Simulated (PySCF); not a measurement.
# From one method to the next for NaBr, part 2 of 4

PySCF 2.14.0; each run moves one setting of the base script, with the edits that it forces. Earlier steps stand in the parts before.

## 4. CASCI (RHF)

Run 2 changes step after the SCF: analyze → casci; SCF type: RKS → RHF; functional: o3lyp → none (Hartree–Fock); active space: none → 6 electrons in 4 orbitals.

The input, input.py:

```python
from pyscf import gto, scf, mcscf

mol = gto.M(
    atom='Na 0 0 0; Br 0 0 2.502',
    basis='crenbl',
    ecp={'Na': 'crenbl', 'Br': 'crenbl'},
    charge=0,
    spin=0,
    verbose=4,
)
mf = scf.RHF(mol)
mf.kernel()
mc = mcscf.CASCI(mf, 4, 6)
mc.kernel()
mc.analyze()
mf.dip_moment()
print('orbital energies (hartree):', mf.mo_energy[..., max(0, mol.nelec[1]-3):mol.nelec[0]+3].round(4))
```

Run with:

```console
OMP_NUM_THREADS=1 python input.py
```

Log:

```text
[... 20 set-up lines left out, the same as in an earlier log ...]
******** <class 'pyscf.scf.hf.RHF'> ********
method = RHF
[... 14 set-up lines left out, the same as in an earlier log ...]
init E= -180.251101935055
  HOMO = -0.477526462739611  LUMO = -0.0886058428943284  gap/eV = 10.58307
cycle= 1 E= -200.566795734274  delta_E= -20.3  |g|= 1.04  |ddm|= 5.26
  HOMO = -0.293589667815005  LUMO = -0.000703561512286122  gap/eV = 7.96984
cycle= 2 E= -200.60803164585  delta_E= -0.0412  |g|= 0.264  |ddm|= 0.387
  HOMO = -0.307887112175427  LUMO = 0.000798831704884595  gap/eV = 8.39977
cycle= 3 E= -200.611048239019  delta_E= -0.00302  |g|= 0.0406  |ddm|= 0.0836
  HOMO = -0.313861903968133  LUMO = 0.00154670221937314  gap/eV = 8.58271
cycle= 4 E= -200.611216831146  delta_E= -0.000169  |g|= 0.00441  |ddm|= 0.0476
  HOMO = -0.313031191227968  LUMO = 0.00198219140084177  gap/eV = 8.57195
cycle= 5 E= -200.611233022976  delta_E= -1.62e-05  |g|= 0.00142  |ddm|= 0.0131
  HOMO = -0.313768654485728  LUMO = 0.00208321749227292  gap/eV = 8.59477
cycle= 6 E= -200.61123478488  delta_E= -1.76e-06  |g|= 0.000357  |ddm|= 0.00411
  HOMO = -0.31392018080752  LUMO = 0.00212652200428831  gap/eV = 8.60007
cycle= 7 E= -200.611235010245  delta_E= -2.25e-07  |g|= 4.13e-05  |ddm|= 0.00159
  HOMO = -0.313926432319403  LUMO = 0.00212857789609  gap/eV = 8.60029
cycle= 8 E= -200.611235011367  delta_E= -1.12e-09  |g|= 8.82e-06  |ddm|= 0.000117
  HOMO = -0.313927129352133  LUMO = 0.00212854095016146  gap/eV = 8.60031
cycle= 9 E= -200.611235011396  delta_E= -2.84e-11  |g|= 1.06e-06  |ddm|= 2.47e-05
  HOMO = -0.313927155208388  LUMO = 0.00212847789520554  gap/eV = 8.60031
Extra cycle  E= -200.611235011397  delta_E= -1.05e-12  |g|= 2.91e-07  |ddm|= 5.53e-06
converged SCF energy = -200.611235011397

******** <class 'pyscf.mcscf.casci.CASCI'> ********
CAS (3e+3e, 4o), ncore = 10, nvir = 36
natorb = False
canonicalization = True
sorting_mo_energy = False
******** <class 'pyscf.fci.direct_spin1.FCISolver'> ********
max. cycles = 200
conv_tol = 1e-08
davidson only = False
linear dependence = 1e-12
level shift = 0.001
max iter space = 12
nroots = 1
pspace_size = 400
spin = None
Density matrix diagonal elements [1.99933849e+00 1.99998799e+00 1.99998799e+00 6.85529381e-04]
CASCI converged
CASCI E = -200.611434890622  E(CI) = -7.75034822273960  S^2 = 0.0000000
Natural occ [1.99998799e+00 1.99998799e+00 1.99938051e+00 6.43513914e-04]
Natural orbital (expansion on meta-Lowdin AOs) in CAS space

WARN: Weak orthogonality for localized orbitals 1.3074514478687383e-09

               #1        #2        #3        #4
0 Na 2s          0.00000  -0.00000  -0.00340   0.00723
0 Na 3s         -0.00000   0.00000   0.33207  -0.88644
0 Na 4s          0.00000  -0.00000  -0.09366  -0.14558
0 Na 5s          0.00000  -0.00000  -0.15491  -0.22519
0 Na 6s          0.00000  -0.00000  -0.04863  -0.02462
0 Na 7s          0.00000  -0.00000  -0.00467   0.01149
0 Na 2px        -0.00266   0.00114  -0.00000  -0.00000
0 Na 2py        -0.00114  -0.00266  -0.00000  -0.00000
0 Na 2pz         0.00000   0.00000   0.00954   0.00625
0 Na 3px         0.01860  -0.00799  -0.00000  -0.00000
0 Na 3py         0.00799   0.01860  -0.00000  -0.00000
0 Na 3pz         0.00000  -0.00000  -0.07616  -0.04555
0 Na 4px         0.01399  -0.00601  -0.00000  -0.00000
0 Na 4py         0.00601   0.01399  -0.00000  -0.00000
0 Na 4pz         0.00000  -0.00000  -0.05565  -0.03469
0 Na 5px         0.00967  -0.00416  -0.00000  -0.00000
0 Na 5py         0.00416   0.00967   0.00000  -0.00000
0 Na 5pz         0.00000  -0.00000  -0.04034  -0.02287
1 Br 4s          0.00000  -0.00000  -0.09202   0.11512
1 Br 5s          0.00000  -0.00000  -0.04516   0.11023
1 Br 6s          0.00000  -0.00000  -0.06983   0.16026
1 Br 4px        -0.00000   0.00000   0.04248   0.00149
1 Br 4py        -0.20750   0.08920  -0.00000  -0.00000
1 Br 4pz        -0.08920  -0.20750   0.00000   0.00000
1 Br 5px         0.00000  -0.00000  -0.13950  -0.00478
1 Br 5py         0.89213  -0.38353   0.00000   0.00000
1 Br 5pz        -0.38353  -0.89213   0.00000   0.00000
1 Br 6px         0.00000  -0.00000  -0.89849  -0.29424
1 Br 6py        -0.06640   0.02855  -0.00000   0.00000
1 Br 6pz         0.02855   0.06640  -0.00000   0.00000
1 Br 3dxy        0.00000   0.00000   0.00000   0.00000
1 Br 3dyz        0.00073   0.00170  -0.00000  -0.00000
1 Br 3dz^2      -0.00000  -0.00000   0.00258  -0.00003
1 Br 3dxz        0.00170  -0.00073   0.00000   0.00000
1 Br 3dx2-y2     0.00000   0.00000   0.00000  -0.00000
1 Br 4dxy       -0.00000  -0.00000   0.00000  -0.00000
1 Br 4dyz       -0.00042  -0.00098   0.00000  -0.00000
1 Br 4dz^2       0.00000  -0.00000  -0.00108  -0.00077
1 Br 4dxz       -0.00098   0.00042   0.00000  -0.00000
1 Br 4dx2-y2    -0.00000  -0.00000  -0.00000   0.00000
1 Br 5dxy       -0.00000  -0.00000  -0.00000   0.00000
1 Br 5dyz        0.00046   0.00106  -0.00000  -0.00000
1 Br 5dz^2       0.00000  -0.00000   0.00122   0.00077
1 Br 5dxz        0.00106  -0.00046   0.00000   0.00000
1 Br 5dx2-y2    -0.00000  -0.00000  -0.00000   0.00000
1 Br 6dxy       -0.00000  -0.00000   0.00000   0.00000
1 Br 6dyz       -0.00061  -0.00142   0.00000   0.00000
1 Br 6dz^2       0.00000  -0.00000  -0.00185  -0.00075
1 Br 6dxz       -0.00142   0.00061   0.00000  -0.00000
1 Br 6dx2-y2    -0.00000  -0.00000  -0.00000   0.00000
<mo_coeff-mcscf|mo_coeff-hf>  1      1        1.00000000
<mo_coeff-mcscf|mo_coeff-hf>  2      2        0.96683874
<mo_coeff-mcscf|mo_coeff-hf>  3      3        0.96683874
<mo_coeff-mcscf|mo_coeff-hf>  4      4        0.76725699
<mo_coeff-mcscf|mo_coeff-hf>  4      5        0.64133978
<mo_coeff-mcscf|mo_coeff-hf>  5      4       -0.64133978
<mo_coeff-mcscf|mo_coeff-hf>  5      5        0.76725699
<mo_coeff-mcscf|mo_coeff-hf>  6      6        1.00000000
<mo_coeff-mcscf|mo_coeff-hf>  7      7        1.00000000
<mo_coeff-mcscf|mo_coeff-hf>  8      8        0.94583845
<mo_coeff-mcscf|mo_coeff-hf>  9      9        0.94583845
<mo_coeff-mcscf|mo_coeff-hf>  10     10       1.00000000
<mo_coeff-mcscf|mo_coeff-hf>  11     11       1.00000000
<mo_coeff-mcscf|mo_coeff-hf>  12     12       1.00000000
<mo_coeff-mcscf|mo_coeff-hf>  13     13       1.00000000
<mo_coeff-mcscf|mo_coeff-hf>  14     14       1.00000000
<mo_coeff-mcscf|mo_coeff-hf>  15     15       0.99999999
<mo_coeff-mcscf|mo_coeff-hf>  16     16       0.86682249
<mo_coeff-mcscf|mo_coeff-hf>  16     17       0.49861682
<mo_coeff-mcscf|mo_coeff-hf>  17     16      -0.49861682
<mo_coeff-mcscf|mo_coeff-hf>  17     17       0.86682249
<mo_coeff-mcscf|mo_coeff-hf>  18     18       0.99996328
<mo_coeff-mcscf|mo_coeff-hf>  19     19       0.99995592
<mo_coeff-mcscf|mo_coeff-hf>  20     20       0.99998607
<mo_coeff-mcscf|mo_coeff-hf>  21     22       0.99866783
<mo_coeff-mcscf|mo_coeff-hf>  22     21       0.99866783
<mo_coeff-mcscf|mo_coeff-hf>  23     23       0.99999989
<mo_coeff-mcscf|mo_coeff-hf>  24     24       0.99999998
<mo_coeff-mcscf|mo_coeff-hf>  25     26       0.98753532
<mo_coeff-mcscf|mo_coeff-hf>  26     25       0.98753532
<mo_coeff-mcscf|mo_coeff-hf>  27     27       0.99999998
<mo_coeff-mcscf|mo_coeff-hf>  28     29       0.97949929
<mo_coeff-mcscf|mo_coeff-hf>  29     28       0.97949929
<mo_coeff-mcscf|mo_coeff-hf>  30     30       0.79504932
<mo_coeff-mcscf|mo_coeff-hf>  30     31       0.60654478
<mo_coeff-mcscf|mo_coeff-hf>  31     30      -0.60654478
<mo_coeff-mcscf|mo_coeff-hf>  31     31       0.79504932
<mo_coeff-mcscf|mo_coeff-hf>  32     32       1.00000000
<mo_coeff-mcscf|mo_coeff-hf>  33     33       0.98005604
<mo_coeff-mcscf|mo_coeff-hf>  34     34       0.98005604
<mo_coeff-mcscf|mo_coeff-hf>  35     35       1.00000000
<mo_coeff-mcscf|mo_coeff-hf>  36     36       0.99914949
<mo_coeff-mcscf|mo_coeff-hf>  37     37       0.99914949
<mo_coeff-mcscf|mo_coeff-hf>  38     38       1.00000000
<mo_coeff-mcscf|mo_coeff-hf>  39     39       0.80994021
<mo_coeff-mcscf|mo_coeff-hf>  39     40       0.58651245
<mo_coeff-mcscf|mo_coeff-hf>  40     39      -0.58651245
<mo_coeff-mcscf|mo_coeff-hf>  40     40       0.80994021
<mo_coeff-mcscf|mo_coeff-hf>  41     41       1.00000000
<mo_coeff-mcscf|mo_coeff-hf>  42     42       0.99140374
<mo_coeff-mcscf|mo_coeff-hf>  43     43       0.99140374
<mo_coeff-mcscf|mo_coeff-hf>  44     44       1.00000000
<mo_coeff-mcscf|mo_coeff-hf>  45     45       1.00000000
<mo_coeff-mcscf|mo_coeff-hf>  46     46      -0.60116902
<mo_coeff-mcscf|mo_coeff-hf>  46     47       0.79912190
<mo_coeff-mcscf|mo_coeff-hf>  47     46       0.79912190
<mo_coeff-mcscf|mo_coeff-hf>  47     47       0.60116902
<mo_coeff-mcscf|mo_coeff-hf>  48     48       1.00000000
<mo_coeff-mcscf|mo_coeff-hf>  49     50       0.99817463
<mo_coeff-mcscf|mo_coeff-hf>  50     49       0.99817463
** Largest CI components **
  [alpha occ-orbitals] [beta occ-orbitals]            CI coefficient
  [0 1 2]              [0 1 2]                         0.999817720990

WARN: Weak orthogonality for localized orbitals 1.3074514478687383e-09

 ** Mulliken pop on meta-lowdin orthogonal AOs  **
 ** Mulliken pop  **
pop of  0 Na 2s           1.98051
pop of  0 Na 3s           0.33210
pop of  0 Na 4s           0.01782
pop of  0 Na 5s           0.04875
pop of  0 Na 6s           0.01313
pop of  0 Na 7s           0.01125
pop of  0 Na 2px          1.99997
pop of  0 Na 2py          1.99997
pop of  0 Na 2pz          1.99981
pop of  0 Na 3px          0.00083
pop of  0 Na 3py          0.00083
pop of  0 Na 3pz          0.01280
pop of  0 Na 4px          0.00047
pop of  0 Na 4py          0.00047
pop of  0 Na 4pz          0.00682
pop of  0 Na 5px          0.00023
pop of  0 Na 5py          0.00023
pop of  0 Na 5pz          0.00361
pop of  1 Br 4s           1.25761
pop of  1 Br 5s           0.05901
pop of  1 Br 6s           0.59653
pop of  1 Br 4px          0.00361
pop of  1 Br 4py          0.10203
pop of  1 Br 4pz          0.10203
pop of  1 Br 5px          0.03959
pop of  1 Br 5py          1.88600
pop of  1 Br 5pz          1.88600
pop of  1 Br 6px          1.61712
pop of  1 Br 6py          0.01045
pop of  1 Br 6pz          0.01045
pop of  1 Br 3dxy         1.99997
pop of  1 Br 3dyz         1.99996
pop of  1 Br 3dz^2        1.99991
pop of  1 Br 3dxz         1.99996
pop of  1 Br 3dx2-y2      1.99997
pop of  1 Br 4dxy         0.00001
pop of  1 Br 4dyz         0.00001
pop of  1 Br 4dz^2        0.00001
pop of  1 Br 4dxz         0.00001
pop of  1 Br 4dx2-y2      0.00001
pop of  1 Br 5dxy         0.00003
pop of  1 Br 5dyz         0.00003
pop of  1 Br 5dz^2        0.00003
pop of  1 Br 5dxz         0.00003
pop of  1 Br 5dx2-y2      0.00003
pop of  1 Br 6dxy         0.00000
pop of  1 Br 6dyz         0.00001
pop of  1 Br 6dz^2        0.00001
pop of  1 Br 6dxz         0.00001
pop of  1 Br 6dx2-y2      0.00000
 ** Mulliken atomic charges  **
charge of    0Na =      0.57040
charge of    1Br =     -0.57040
Mulliken spin population analysis on meta-Lowdin AOs:

WARN: Weak orthogonality for localized orbitals 1.3074514478687383e-09

 ** Mulliken pop on meta-lowdin orthogonal AOs  **
 ** Mulliken pop  **
pop of  0 Na 2s          -0.00000
pop of  0 Na 3s           0.00000
pop of  0 Na 4s          -0.00000
pop of  0 Na 5s          -0.00000
pop of  0 Na 6s          -0.00000
pop of  0 Na 7s          -0.00000
pop of  0 Na 2px         -0.00000
pop of  0 Na 2py          0.00000
pop of  0 Na 2pz          0.00000
pop of  0 Na 3px          0.00000
pop of  0 Na 3py         -0.00000
pop of  0 Na 3pz         -0.00000
pop of  0 Na 4px         -0.00000
pop of  0 Na 4py          0.00000
pop of  0 Na 4pz         -0.00000
pop of  0 Na 5px         -0.00000
pop of  0 Na 5py          0.00000
pop of  0 Na 5pz         -0.00000
pop of  1 Br 4s          -0.00000
pop of  1 Br 5s           0.00000
pop of  1 Br 6s           0.00000
pop of  1 Br 4px          0.00000
pop of  1 Br 4py         -0.00000
pop of  1 Br 4pz          0.00000
pop of  1 Br 5px          0.00000
pop of  1 Br 5py          0.00000
pop of  1 Br 5pz         -0.00000
pop of  1 Br 6px         -0.00000
pop of  1 Br 6py          0.00000
pop of  1 Br 6pz         -0.00000
pop of  1 Br 3dxy        -0.00000
pop of  1 Br 3dyz        -0.00000
pop of  1 Br 3dz^2       -0.00000
pop of  1 Br 3dxz        -0.00000
pop of  1 Br 3dx2-y2     -0.00000
pop of  1 Br 4dxy         0.00000
pop of  1 Br 4dyz         0.00000
pop of  1 Br 4dz^2       -0.00000
pop of  1 Br 4dxz         0.00000
pop of  1 Br 4dx2-y2     -0.00000
pop of  1 Br 5dxy        -0.00000
pop of  1 Br 5dyz        -0.00000
pop of  1 Br 5dz^2       -0.00000
pop of  1 Br 5dxz        -0.00000
pop of  1 Br 5dx2-y2     -0.00000
pop of  1 Br 6dxy         0.00000
pop of  1 Br 6dyz         0.00000
pop of  1 Br 6dz^2       -0.00000
pop of  1 Br 6dxz         0.00000
pop of  1 Br 6dx2-y2     -0.00000
 ** Mulliken atomic charges  **
charge of    0Na =      9.00000
charge of    1Br =     17.00000
spop of 0 Na 2s        -0.00000
spop of 0 Na 3s         0.00000
spop of 0 Na 4s        -0.00000
spop of 0 Na 5s        -0.00000
spop of 0 Na 6s        -0.00000
spop of 0 Na 7s        -0.00000
spop of 0 Na 2px       -0.00000
spop of 0 Na 2py        0.00000
spop of 0 Na 2pz        0.00000
spop of 0 Na 3px        0.00000
spop of 0 Na 3py       -0.00000
spop of 0 Na 3pz       -0.00000
spop of 0 Na 4px       -0.00000
spop of 0 Na 4py        0.00000
spop of 0 Na 4pz       -0.00000
spop of 0 Na 5px       -0.00000
spop of 0 Na 5py        0.00000
spop of 0 Na 5pz       -0.00000
spop of 1 Br 4s        -0.00000
spop of 1 Br 5s         0.00000
spop of 1 Br 6s         0.00000
spop of 1 Br 4px        0.00000
spop of 1 Br 4py       -0.00000
spop of 1 Br 4pz        0.00000
spop of 1 Br 5px        0.00000
spop of 1 Br 5py        0.00000
spop of 1 Br 5pz       -0.00000
spop of 1 Br 6px       -0.00000
spop of 1 Br 6py        0.00000
spop of 1 Br 6pz       -0.00000
spop of 1 Br 3dxy      -0.00000
spop of 1 Br 3dyz      -0.00000
spop of 1 Br 3dz^2     -0.00000
spop of 1 Br 3dxz      -0.00000
spop of 1 Br 3dx2-y2   -0.00000
spop of 1 Br 4dxy       0.00000
spop of 1 Br 4dyz       0.00000
spop of 1 Br 4dz^2     -0.00000
spop of 1 Br 4dxz       0.00000
spop of 1 Br 4dx2-y2   -0.00000
spop of 1 Br 5dxy      -0.00000
spop of 1 Br 5dyz      -0.00000
spop of 1 Br 5dz^2     -0.00000
spop of 1 Br 5dxz      -0.00000
spop of 1 Br 5dx2-y2   -0.00000
spop of 1 Br 6dxy       0.00000
spop of 1 Br 6dyz       0.00000
spop of 1 Br 6dz^2     -0.00000
spop of 1 Br 6dxz       0.00000
spop of 1 Br 6dx2-y2   -0.00000
Mulliken atomic spins:
spin of  0Na =      0.00000
spin of  1Br =      0.00000
Dipole moment(X, Y, Z, Debye): -0.00000, -0.00000, -10.63893
orbital energies (hartree): [-0.3294 -0.3139 -0.3139  0.0021  0.1431  0.7604]
```

Run time: 1 s. Hardware: 1 thread of Arm Neoverse V1, shared host.

Result: E(SCF) = -200.611235 Eh, 9 cycles, E(CAS) − E(SCF) = -0.00020 Eh, μ = 10.64 D (of the SCF density).

Natural occupations of the active orbitals: 2.00, 2.00, 2.00, 0.00. All lie within 0.1 of a whole number.

(Part 2 of 4 ends here.)
